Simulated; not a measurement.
# ZnO: the cost of one run

Method: DFT LDA, scalar-relativistic, plane waves, PAW.

29 further runs of the same task are left out: 29 set aside as unsound or not needed.

## Step 1: Starting point

It takes space group P-6m2 (No. 187, hexagonal). Conventional cell: a = 3.243 Å, b = 3.243 Å, c = 28.000 Å, α = 90.00°, β = 90.00°, γ = 120.00°. Zn (site symmetry -6m2) is surrounded by 3 O at 1.87 Å. O (site symmetry -6m2) is surrounded by 3 Zn at 1.87 Å.

As a file:

```
CELL_PARAMETERS angstrom
3.24300 0.00000 0.00000
-1.62150 2.80852 0.00000
0.00000 0.00000 28.00000
ATOMIC_POSITIONS crystal
Zn 0.33333 0.66667 0.50000
O 0.66667 0.33333 0.50000
```

This is the geometry of the first run shown, built on a cell relaxed beforehand with the same method.

## Step 2: The scan

Atoms count from 1 in the order of the input.

The lattice constant and the buckling of a sheet are varied, nothing relaxed.

- lattice constant a of the sheet (both vectors scaled alike): 8 values from 3.037 to 3.325 Å
- buckling: height of Zn1 above O2: 8 values from 0.000 to 1.000 Å

Nothing else is relaxed. Points are written as (first, second).

## Step 3: The run at (3.243 Å, 0.000 Å)

Along c the cell is not periodic, so the sheet has no images above or below.

File input.yaml:

```yaml
crystal:
  lattice:
    - [3.243, 0.0, 0.0]
    - [-1.6215, 2.8085203845, 0.0]
    - [0.0, 0.0, 28.0]
  atoms:
    - { symbol: Zn, position: [0.3333333333, 0.6666666667, 0.5] }
    - { symbol: O, position: [0.6666666667, 0.3333333333, 0.5] }
  periodic: [true, true, false]
basis:
  ecutwfc: 420
kpoints:
  mp_grid: { grid: [12, 12, 1] }
hamiltonian:
  xc: lda
  pseudopotentials: { kind: paw, paw: { folder: soft_1 } }
scf:
  occupations: { method: gaussian, width: 0.02 }
output:
  forces: true
  stress: true
  eigenvalues: true
```

Started as:

```
$ dft run input.yaml --threads 1 --pin off --max-ram 3072MiB --backend cpu --events-out ev --progress --plain --runs-dir out
```

**Question.** How long does this run take on 1 thread of AMD EPYC 7R43 (Zen 3), shared host, and how much memory does it need?

About 6.7 s, with a peak of 0.43 GiB.
